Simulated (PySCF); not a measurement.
**BeO: basis, grid and Hamiltonian**

Aim: see how much the energy and properties of BeO depend on the numerical set-up.

Method: each script names its method and basis; program: PySCF 2.14.0.

1 further run of the same task is left out (it didn't finish).

## 1. The system as given

BeO: 2 atoms, charge 0, spin multiplicity 1.

Bond lengths: Be1–O2 1.451 Å.

## 2. The run that the others are compared with

Input file input.py:

```python
from pyscf import gto, scf

mol = gto.M(
    atom='Be 0 0 0; O 0 0 1.451',
    basis='crenbl',
    ecp={'Be': 'crenbl', 'O': 'crenbl'},
    charge=0,
    spin=0,
    verbose=4,
)
mf = scf.RHF(mol)
mf.kernel()
mf.mulliken_pop()
mf.dip_moment()
print('orbital energies (hartree):', mf.mo_energy[..., max(0, mol.nelec[1]-3):mol.nelec[0]+3].round(4))
```

The run is started by

```bash
$ python input.py
```

The log of this run is left out.

It gives: E(SCF) = -16.629511 Eh, 11 cycles, μ = 7.79 D.

The bond length is a typed value, not an optimised one.

## 3. Jorge-dzp-dkh (core potential off, X2C on)

Edit 1 changes basis set: crenbl → jorge-dzp-dkh; core potential: on → off; spin-free X2C: off → on. The core potential changes with it: totals don't compare.

Input file input.py:

```python
from pyscf import gto, scf

mol = gto.M(
    atom='Be 0 0 0; O 0 0 1.451',
    basis='jorge-dzp-dkh',
    charge=0,
    spin=0,
    verbose=4,
)
mf = scf.RHF(mol)
mf = mf.sfx2c1e()
mf.kernel()
mf.analyze()
print('orbital energies (hartree):', mf.mo_energy[..., max(0, mol.nelec[1]-3):mol.nelec[0]+3].round(4))
```

The run is started by

```bash
$ python input.py
```

Standard output:

```text
PySCF version 2.14.0

[INPUT] verbose = 4
[INPUT] num. atoms = 2
[INPUT] num. electrons = 12
[INPUT] charge = 0
[INPUT] spin (= nelec alpha-beta = 2S) = 0
[INPUT] symmetry False subgroup None
[INPUT] Mole.unit = angstrom
[INPUT] Symbol           X                Y                Z      unit          X                Y                Z       unit  Magmom
[INPUT]  1 Be     0.000000000000   0.000000000000   0.000000000000 AA    0.000000000000   0.000000000000   0.000000000000 Bohr   0.0
[INPUT]  2 O      0.000000000000   0.000000000000   1.451000000000 AA    0.000000000000   0.000000000000   2.741992606744 Bohr   0.0

nuclear repulsion = 11.6703451064369
number of shells = 14
number of NR pGTOs = 58
number of NR cGTOs = 30
basis = jorge-dzp-dkh
ecp = {}

******** <class 'pyscf.x2c.sfx2c1e.sfX2C1eRHF'> ********
method = sfX2C1eRHF
initial guess = minao
damping factor = 0
level_shift factor = 0
DIIS = <class 'pyscf.scf.diis.CDIIS'>
diis_start_cycle = 1
diis_space = 8
diis_damp = 0
SCF conv_tol = 1e-09
SCF conv_tol_grad = None
SCF max_cycles = 50
direct_scf = True
direct_scf_tol = 1e-13

******** <class 'pyscf.x2c.sfx2c1e.SpinFreeX2CHelper'> ********
approx = 1e
xuncontract = 1
Set gradient conv threshold to 3.16228e-05
Initial guess from minao.
init E= -89.3506131603188
  HOMO = -0.475085586017934  LUMO = -0.175393945514095  gap/eV = 8.15502
cycle= 1 E= -89.2652347031919  delta_E= 0.0854  |g|= 0.824  |ddm|= 1.62
  HOMO = -0.180699209496627  LUMO = -0.0769569696126879  gap/eV = 2.82297
cycle= 2 E= -88.9677740711846  delta_E= 0.297  |g|= 1.43  |ddm|= 1.53
  HOMO = -0.396484994592405  LUMO = -0.0779049415147384  gap/eV = 8.66900
cycle= 3 E= -89.45086554327  delta_E= -0.483  |g|= 0.0619  |ddm|= 0.942
  HOMO = -0.389527585423245  LUMO = -0.0694964015966661  gap/eV = 8.70849
cycle= 4 E= -89.4536912414555  delta_E= -0.00283  |g|= 0.0253  |ddm|= 0.104
  HOMO = -0.384064014569714  LUMO = -0.0670924854393888  gap/eV = 8.62523
cycle= 5 E= -89.4550944527559  delta_E= -0.0014  |g|= 0.0171  |ddm|= 0.0797
  HOMO = -0.376085887561048  LUMO = -0.0683367114493194  gap/eV = 8.37428
cycle= 6 E= -89.4561010219224  delta_E= -0.00101  |g|= 0.0049  |ddm|= 0.121
  HOMO = -0.37584643154446  LUMO = -0.0693276220968428  gap/eV = 8.34080
cycle= 7 E= -89.456129878466  delta_E= -2.89e-05  |g|= 0.00128  |ddm|= 0.0179
  HOMO = -0.375448803294199  LUMO = -0.0692963353863618  gap/eV = 8.33083
cycle= 8 E= -89.4561310999155  delta_E= -1.22e-06  |g|= 0.000387  |ddm|= 0.00514
  HOMO = -0.375570697016006  LUMO = -0.0692997362129759  gap/eV = 8.33406
cycle= 9 E= -89.4561312002625  delta_E= -1e-07  |g|= 8.47e-05  |ddm|= 0.00142
  HOMO = -0.375545130468997  LUMO = -0.0692942429901962  gap/eV = 8.33351
cycle= 10 E= -89.4561312061347  delta_E= -5.87e-09  |g|= 1.99e-05  |ddm|= 0.000329
  HOMO = -0.375551047180693  LUMO = -0.0692945306774035  gap/eV = 8.33366
cycle= 11 E= -89.456131206314  delta_E= -1.79e-10  |g|= 9.14e-07  |ddm|= 4.48e-05
  HOMO = -0.375550678516955  LUMO = -0.069294408119724  gap/eV = 8.33366
Extra cycle  E= -89.4561312063142  delta_E= -2.7e-13  |g|= 9.89e-07  |ddm|= 1.78e-06
converged SCF energy = -89.4561312063142
**** SCF Summaries ****
Total Energy =                         -89.456131206314240
Nuclear Repulsion Energy =              11.670345106436942
One-electron Energy =                 -147.077543303965371
Two-electron Energy =                   45.951066991214198
Two-electron Coulomb Energy =           56.879936562098706
DFT Exchange-Correlation Energy =      -10.928869570884508
HOMO-LUMO gap [eV] =                     8.333657594824542
**** MO energy ****
MO #1   energy= -20.4860284776569  occ= 2
MO #2   energy= -4.77087179941655  occ= 2
MO #3   energy= -1.13626458623077  occ= 2
MO #4   energy= -0.443435431164602 occ= 2
MO #5   energy= -0.375550678527998 occ= 2
MO #6   energy= -0.375550678516955 occ= 2
MO #7   energy= -0.069294408119724 occ= 0
MO #8   energy= 0.0841620934733286 occ= 0
MO #9   energy= 0.0841620934926285 occ= 0
MO #10  energy= 0.156185852252371  occ= 0
MO #11  energy= 0.250808619469999  occ= 0
MO #12  energy= 0.267796523834709  occ= 0
MO #13  energy= 0.267796523843094  occ= 0
MO #14  energy= 0.455293323493573  occ= 0
MO #15  energy= 0.476337491334333  occ= 0
MO #16  energy= 0.476337491344746  occ= 0
MO #17  energy= 0.592571547020424  occ= 0
MO #18  energy= 0.592571547026608  occ= 0
MO #19  energy= 0.804183539457227  occ= 0
MO #20  energy= 1.09400447918002   occ= 0
MO #21  energy= 1.09400447920047   occ= 0
MO #22  energy= 1.15857162291229   occ= 0
MO #23  energy= 2.17193983072642   occ= 0
MO #24  energy= 3.23578124738487   occ= 0
MO #25  energy= 3.23578124738826   occ= 0
MO #26  energy= 3.31482158279003   occ= 0
MO #27  energy= 3.31482158279551   occ= 0
MO #28  energy= 3.48851247806545   occ= 0
MO #29  energy= 8.0798298310063    occ= 0
MO #30  energy= 34.8885183291444   occ= 0
 ** Mulliken pop on meta-lowdin orthogonal AOs  **
 ** Mulliken pop  **
pop of  0 Be 1s           1.99991
pop of  0 Be 2s           0.31479
pop of  0 Be 3s           0.00556
pop of  0 Be 4s           0.00010
pop of  0 Be 2px          0.17187
pop of  0 Be 2py          0.17187
pop of  0 Be 2pz          0.01752
pop of  0 Be 3px          0.00104
pop of  0 Be 3py          0.00104
pop of  0 Be 3pz          0.01869
pop of  0 Be 3dxy         0.00000
pop of  0 Be 3dyz         0.00135
pop of  0 Be 3dz^2        0.00035
pop of  0 Be 3dxz         0.00135
pop of  0 Be 3dx2-y2      0.00000
pop of  1 O 1s            2.00000
pop of  1 O 2s            1.90678
pop of  1 O 3s            0.00091
pop of  1 O 4s            0.00014
pop of  1 O 2px           1.80110
pop of  1 O 2py           1.80110
pop of  1 O 2pz           1.72851
pop of  1 O 3px           0.02206
pop of  1 O 3py           0.02206
pop of  1 O 3pz           0.00351
pop of  1 O 3dxy          0.00000
pop of  1 O 3dyz          0.00257
pop of  1 O 3dz^2         0.00324
pop of  1 O 3dxz          0.00257
pop of  1 O 3dx2-y2       0.00000
 ** Mulliken atomic charges  **
charge of    0Be =      1.29457
charge of    1O =     -1.29457
Dipole moment(X, Y, Z, Debye): -0.00000, -0.00000, -7.74034
orbital energies (hartree): [-0.4434 -0.3756 -0.3756 -0.0693  0.0842  0.0842]
```

Wall time 0.8 s (1 thread, shared host).

Result: E(SCF) = -89.456131 Eh, 11 cycles, μ = 7.74 D.

## 4. Minao (core potential off)

Edit 2 changes basis set: crenbl → minao; core potential: on → off. The core potential changes with it: totals don't compare.

Input file input.py:

```python
from pyscf import gto, scf

mol = gto.M(
    atom='Be 0 0 0; O 0 0 1.451',
    basis='minao',
    charge=0,
    spin=0,
    verbose=4,
)
mf = scf.RHF(mol)
mf.kernel()
mf.analyze()
print('orbital energies (hartree):', mf.mo_energy[..., max(0, mol.nelec[1]-3):mol.nelec[0]+3].round(4))
```

The run is started by

```bash
$ python input.py
```

Standard output, cut to the lines that bear on the results:

```text
[lines on the frontier levels of each cycle are left out]
[... 14 set-up lines left out, the same as in an earlier log ...]
number of shells = 3
number of NR pGTOs = 36
number of NR cGTOs = 7
basis = minao
[... 2 set-up lines left out, the same as in an earlier log ...]
******** <class 'pyscf.scf.hf.RHF'> ********
method = RHF
[... 14 set-up lines left out, the same as in an earlier log ...]
init E= -89.3007528158313
cycle= 1 E= -88.9572745812334  delta_E= 0.343  |g|= 0.376  |ddm|=  2.2
cycle= 2 E= -89.1988287579849  delta_E= -0.242  |g|= 0.0451  |ddm|= 1.94
cycle= 3 E= -89.1999337630164  delta_E= -0.00111  |g|= 0.00798  |ddm|= 0.0833
cycle= 4 E= -89.1999627992096  delta_E= -2.9e-05  |g|= 0.000499  |ddm|= 0.012
cycle= 5 E= -89.1999630651607  delta_E= -2.66e-07  |g|= 3.15e-05  |ddm|= 0.00202
cycle= 6 E= -89.1999630660932  delta_E= -9.33e-10  |g|= 2.87e-07  |ddm|= 0.000105
Extra cycle  E= -89.1999630660933  delta_E= -5.68e-14  |g|= 7.38e-08  |ddm|= 8.28e-07
converged SCF energy = -89.1999630660933
**** SCF Summaries ****
Total Energy =                         -89.199963066093289
Nuclear Repulsion Energy =              11.670345106436942
One-electron Energy =                 -147.048758216638163
Two-electron Energy =                   46.178450044107926
Two-electron Coulomb Energy =           57.282228825583132
DFT Exchange-Correlation Energy =      -11.103778781475206
**** MO energy ****
MO #1   energy= -20.2760059097645  occ= 2
MO #2   energy= -4.81842268202884  occ= 2
MO #3   energy= -1.13184954337379  occ= 2
MO #4   energy= -0.400095986969938 occ= 2
MO #5   energy= -0.400095986969937 occ= 2
MO #6   energy= -0.319458372834571 occ= 2
MO #7   energy= 0.131606942611155  occ= 0
 ** Mulliken pop on meta-lowdin orthogonal AOs  **
 ** Mulliken pop  **
pop of  0 Be 1s           2.00000
pop of  0 Be 2s           1.30260
pop of  1 O 1s            2.00000
pop of  1 O 2s            1.98797
pop of  1 O 2px           2.00000
pop of  1 O 2py           2.00000
pop of  1 O 2pz           0.70943
 ** Mulliken atomic charges  **
charge of    0Be =      0.69740
charge of    1O =     -0.69740
Dipole moment(X, Y, Z, Debye):  0.00000, -0.00000, -3.82804
orbital energies (hartree): [-0.4001 -0.4001 -0.3195  0.1316]
```

Wall time 0.65 s (1 thread, shared host).

Result: E(SCF) = -89.199963 Eh, 6 cycles, μ = 3.83 D.

## 5. Cc-pcvdz (core potential off)

Edit 3 changes basis set: crenbl → cc-pcvdz; core potential: on → off. The core potential changes with it: totals don't compare.

Input file input.py:

```python
from pyscf import gto, scf

mol = gto.M(
    atom='Be 0 0 0; O 0 0 1.451',
    basis='cc-pcvdz',
    charge=0,
    spin=0,
    verbose=4,
)
mf = scf.RHF(mol)
mf.kernel()
mf.analyze()
print('orbital energies (hartree):', mf.mo_energy[..., max(0, mol.nelec[1]-3):mol.nelec[0]+3].round(4))
```

The run is started by

```bash
$ python input.py
```

Standard output:

```text
[... 15 set-up lines left out, the same as in an earlier log ...]
number of NR pGTOs = 60
number of NR cGTOs = 36
basis = cc-pcvdz
[... 18 set-up lines left out, the same as in an earlier log ...]
init E= -89.2813887912115
  HOMO = -0.47124075011627  LUMO = -0.175406942242155  gap/eV = 8.05005
cycle= 1 E= -89.208659447114  delta_E= 0.0727  |g|= 0.835  |ddm|= 1.43
  HOMO = -0.179458739205521  LUMO = -0.0727249241092096  gap/eV = 2.90438
cycle= 2 E= -88.9240669428176  delta_E= 0.285  |g|= 1.42  |ddm|= 1.37
  HOMO = -0.394572512659604  LUMO = -0.0741709156591455  gap/eV = 8.71857
cycle= 3 E= -89.3885698090585  delta_E= -0.465  |g|= 0.0745  |ddm|= 0.854
  HOMO = -0.383567049321909  LUMO = -0.0646806214442748  gap/eV = 8.67734
cycle= 4 E= -89.3917036508691  delta_E= -0.00313  |g|= 0.0259  |ddm|= 0.0926
  HOMO = -0.378727398544479  LUMO = -0.0628173363295872  gap/eV = 8.59635
cycle= 5 E= -89.3930505314685  delta_E= -0.00135  |g|= 0.0177  |ddm|= 0.0671
  HOMO = -0.371513610252869  LUMO = -0.0637385364322185  gap/eV = 8.37499
cycle= 6 E= -89.394068539604  delta_E= -0.00102  |g|= 0.00649  |ddm|= 0.0939
  HOMO = -0.369817731622151  LUMO = -0.0650188392593023  gap/eV = 8.29400
cycle= 7 E= -89.3941692714597  delta_E= -0.000101  |g|= 0.000868  |ddm|= 0.0363
  HOMO = -0.369819224299867  LUMO = -0.065063643373847  gap/eV = 8.29282
cycle= 8 E= -89.3941698125772  delta_E= -5.41e-07  |g|= 0.00023  |ddm|= 0.00204
  HOMO = -0.369767269385634  LUMO = -0.0650555617338853  gap/eV = 8.29163
cycle= 9 E= -89.3941698415929  delta_E= -2.9e-08  |g|= 5.66e-05  |ddm|= 0.000502
  HOMO = -0.369779521968876  LUMO = -0.0650523148601181  gap/eV = 8.29205
cycle= 10 E= -89.3941698432648  delta_E= -1.67e-09  |g|= 6.98e-06  |ddm|= 0.000153
  HOMO = -0.369777825454451  LUMO = -0.0650517441350544  gap/eV = 8.29202
cycle= 11 E= -89.3941698433516  delta_E= -8.68e-11  |g|= 4.46e-06  |ddm|= 4.26e-05
  HOMO = -0.369779786626519  LUMO = -0.0650516741425591  gap/eV = 8.29207
Extra cycle  E= -89.3941698433519  delta_E= -3.13e-13  |g|= 5.49e-06  |ddm|= 6.06e-06
converged SCF energy = -89.3941698433519
**** SCF Summaries ****
Total Energy =                         -89.394169843351875
Nuclear Repulsion Energy =              11.670345106436942
One-electron Energy =                 -147.053948328696265
Two-electron Energy =                   45.989433378907449
Two-electron Coulomb Energy =           56.918645959424957
DFT Exchange-Correlation Energy =      -10.929212580517508
HOMO-LUMO gap [eV] =                     8.292074299947023
**** MO energy ****
MO #1   energy= -20.472132471715   occ= 2
MO #2   energy= -4.75505990887918  occ= 2
MO #3   energy= -1.13185363472564  occ= 2
MO #4   energy= -0.438952556670216 occ= 2
MO #5   energy= -0.369779786626525 occ= 2
MO #6   energy= -0.369779786626519 occ= 2
MO #7   energy= -0.0650516741425591 occ= 0
MO #8   energy= 0.102881222384401  occ= 0
MO #9   energy= 0.102881222384425  occ= 0
MO #10  energy= 0.193135333827342  occ= 0
MO #11  energy= 0.251888157848512  occ= 0
MO #12  energy= 0.328542827129175  occ= 0
MO #13  energy= 0.328542827129191  occ= 0
MO #14  energy= 0.540107624288083  occ= 0
MO #15  energy= 0.620961457079552  occ= 0
MO #16  energy= 0.620961457079559  occ= 0
MO #17  energy= 0.744047084706276  occ= 0
MO #18  energy= 0.744047084706324  occ= 0
MO #19  energy= 1.00628551306373   occ= 0
MO #20  energy= 1.4297223050203    occ= 0
MO #21  energy= 1.42972230502031   occ= 0
MO #22  energy= 1.48772258158666   occ= 0
MO #23  energy= 2.07851856928559   occ= 0
MO #24  energy= 3.09800643537785   occ= 0
MO #25  energy= 3.09800643537785   occ= 0
MO #26  energy= 3.23195591442889   occ= 0
MO #27  energy= 3.23195591442892   occ= 0
MO #28  energy= 3.54731660624851   occ= 0
MO #29  energy= 8.23008797845118   occ= 0
MO #30  energy= 10.0190734730663   occ= 0
MO #31  energy= 10.0190734730664   occ= 0
MO #32  energy= 10.7246500574087   occ= 0
MO #33  energy= 34.5958022928781   occ= 0
MO #34  energy= 39.3274793958736   occ= 0
MO #35  energy= 39.3274793958736   occ= 0
MO #36  energy= 39.4079173687816   occ= 0
 ** Mulliken pop on meta-lowdin orthogonal AOs  **
 ** Mulliken pop  **
pop of  0 Be 1s           1.99988
pop of  0 Be 2s           0.32444
pop of  0 Be 3s           0.00487
pop of  0 Be 4s           0.00018
pop of  0 Be 2px          0.19245
pop of  0 Be 2py          0.19245
pop of  0 Be 2pz          0.01351
pop of  0 Be 3px          0.00016
pop of  0 Be 3py          0.00016
pop of  0 Be 3pz          0.01967
pop of  0 Be 4px          0.00005
pop of  0 Be 4py          0.00005
pop of  0 Be 4pz          0.00011
pop of  0 Be 3dxy         0.00000
pop of  0 Be 3dyz         0.00096
pop of  0 Be 3dz^2        0.00047
pop of  0 Be 3dxz         0.00096
pop of  0 Be 3dx2-y2      0.00000
pop of  1 O 1s            1.99999
pop of  1 O 2s            1.90710
pop of  1 O 3s            0.00085
pop of  1 O 4s            0.00015
pop of  1 O 2px           1.78329
pop of  1 O 2py           1.78329
pop of  1 O 2pz           1.71919
pop of  1 O 3px           0.01153
pop of  1 O 3py           0.01153
pop of  1 O 3pz           0.00291
pop of  1 O 4px           0.00858
pop of  1 O 4py           0.00858
pop of  1 O 4pz           0.00277
pop of  1 O 3dxy          0.00000
pop of  1 O 3dyz          0.00297
pop of  1 O 3dz^2         0.00390
pop of  1 O 3dxz          0.00297
pop of  1 O 3dx2-y2       0.00000
 ** Mulliken atomic charges  **
charge of    0Be =      1.24962
charge of    1O =     -1.24962
Dipole moment(X, Y, Z, Debye): -0.00000,  0.00000, -7.40757
orbital energies (hartree): [-0.439  -0.3698 -0.3698 -0.0651  0.1029  0.1029]
```

Run time: 0.69 s. Hardware: 1 thread, shared host.

This run: E(SCF) = -89.394170 Eh, 11 cycles, μ = 7.41 D.

[end of part 1 of 2]
